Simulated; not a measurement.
# CdIn2Te4: a Te atom hops into a vacancy

Aim: the barrier for Te6 to jump 4.23 Å into the empty Te site beside it, in a 1×1×2 supercell of CdIn2Te4 with one Te atom removed. The band relaxes its own ends first.

Method: DFT PBE, plane waves, PAW, scalar-relativistic, no spin polarisation.

The cell holds 13 atoms (Cd2In4Te7): a = 6.191 Å, b = 6.191 Å, c = 15.158 Å, α = 65.89°, β = 65.89°, γ = 90.00°.

The empty site lies at (4.71, 7.82, -1.61) Å, and Te6 starts at (7.71, 7.78, -4.59) Å. All atoms were shaken by about 0.02 Å to break the symmetry.

Coordinates:

```xyz
13
Lattice="0.0000 6.1910 0.0000 6.1910 0.0000 0.0000 6.1910 6.1910 -12.3731" Properties=species:S:1:pos:R:3 pbc="T T T"
Cd    0.0036    0.0098    0.0045
In    3.1244    3.1047   -0.0136
In    3.1178    6.1550   -3.1132
Te    4.6923    4.5802   -4.5458
Te    1.4787    4.5912   -1.6089
Te    7.7134    7.7847   -4.5944
Cd    3.0973    3.1263   -6.1963
In    6.1748    6.2223   -6.1964
In    6.1874    9.2643   -9.2776
Te    7.8311    7.6815  -10.7851
Te    4.5909    7.6816   -7.8090
Te   10.7668   10.9037  -10.7651
Te    7.8037    4.7251   -7.8147
```

| quantity | value |
| --- | --- |
| relaxation of the ends | 2.067 eV lower, moves up to 0.84 Å; 2.044 eV lower, moves up to 0.85 Å |
| barrier forwards | 1.62 eV |
| barrier backwards | 1.60 eV |
| second end relative to first | +0.024 eV |
| highest image | 2 of 0 to 4, climbing |
| band iterations | 13 |

What this shows: Along this path the system climbs 1.62 eV from the first end (63 kT at 300 K), which at an assumed attempt frequency of 10^13 s⁻¹ means a rate near 10^-14 s⁻¹. The ends were set up as equivalent, yet differ by 24 meV: they relaxed unevenly or into slightly different minima, and the barriers carry that doubt. The input switches the test of curvatures off, so the top was not shown to be a first-order saddle. In 13 atoms the vacancy feels its images, and neither cell size nor mesh was tested. The k-mesh is coarse.

Which input would start the first run of this session?

The input that was used; it is not the only one that fits:

crystal.atoms is the first end and neb.final_atoms the second, which differs in Te6 alone.

input.yaml reads:

```yaml
crystal:
  lattice:
    - [0.0, 6.191049, 2.5e-07]
    - [6.191049, 0.0, 2.5e-07]
    - [6.1910495, 6.1910495, -12.3731175]
  atoms:
    - { symbol: Cd, position: [0.00195196, 0.00093639, -0.0003622] }
    - { symbol: In, position: [0.50038044, 0.50356829, 0.00109584] }
    - { symbol: In, position: [0.74256269, 0.25198325, 0.25161032] }
    - { symbol: Te, position: [0.37241142, 0.39051807, 0.36739494] }
    - { symbol: Te, position: [0.61156111, 0.10881337, 0.13003083] }
    - { symbol: Te, position: [0.8860858, 0.87458233, 0.37131868] }
    - { symbol: Cd, position: [0.00419412, -0.0004913, 0.50078398] }
    - { symbol: In, position: [0.50424915, 0.49657651, 0.50079648] }
    - { symbol: In, position: [0.74658712, 0.24958249, 0.74982258] }
    - { symbol: Te, position: [0.36908373, 0.39324345, 0.8716598] }
    - { symbol: Te, position: [0.60962766, 0.11042203, 0.63112412] }
    - { symbol: Te, position: [0.89116859, 0.86906163, 0.87003599] }
    - { symbol: Te, position: [0.13162642, 0.62888812, 0.63158755] }
kpoints:
  mp_grid: { grid: [3, 3, 1] }
magnetization:
  spin_polarized: false
scf:
  occupations: { method: gaussian, width: 0.1 }
hamiltonian:
  pseudopotentials: { kind: paw }
  xc: pbe
basis:
  ecutwfc: 420
neb:
  images: 3
  relax_end_points: true
  climbing: true
  f_tol: 0.05
  max_iterations: 40
  order_check: false
  final_atoms:
    - { symbol: Cd, position: [0.00195196, 0.00093639, -0.0003622] }
    - { symbol: In, position: [0.50038044, 0.50356829, 0.00109584] }
    - { symbol: In, position: [0.74256269, 0.25198325, 0.25161032] }
    - { symbol: Te, position: [0.37241142, 0.39051807, 0.36739494] }
    - { symbol: Te, position: [0.61156111, 0.10881337, 0.13003083] }
    - { symbol: Te, position: [1.13371948, 0.6315371, 0.12996069] }
    - { symbol: Cd, position: [0.00419412, -0.0004913, 0.50078398] }
    - { symbol: In, position: [0.50424915, 0.49657651, 0.50079648] }
    - { symbol: In, position: [0.74658712, 0.24958249, 0.74982258] }
    - { symbol: Te, position: [0.36908373, 0.39324345, 0.8716598] }
    - { symbol: Te, position: [0.60962766, 0.11042203, 0.63112412] }
    - { symbol: Te, position: [0.89116859, 0.86906163, 0.87003599] }
    - { symbol: Te, position: [0.13162642, 0.62888812, 0.63158755] }
```

Command:

```console
$ dft run input.yaml --threads 4 --pin off --max-ram 8192MiB --backend cpu --events-out ev --progress --plain --runs-dir out
```

Run time: the run behind this (13 atoms in its input) needed 9.8 min of wall time on 4 threads of Arm Neoverse V1, with a peak memory of 2.4 GiB. The host was shared with other jobs. The program was a development build.
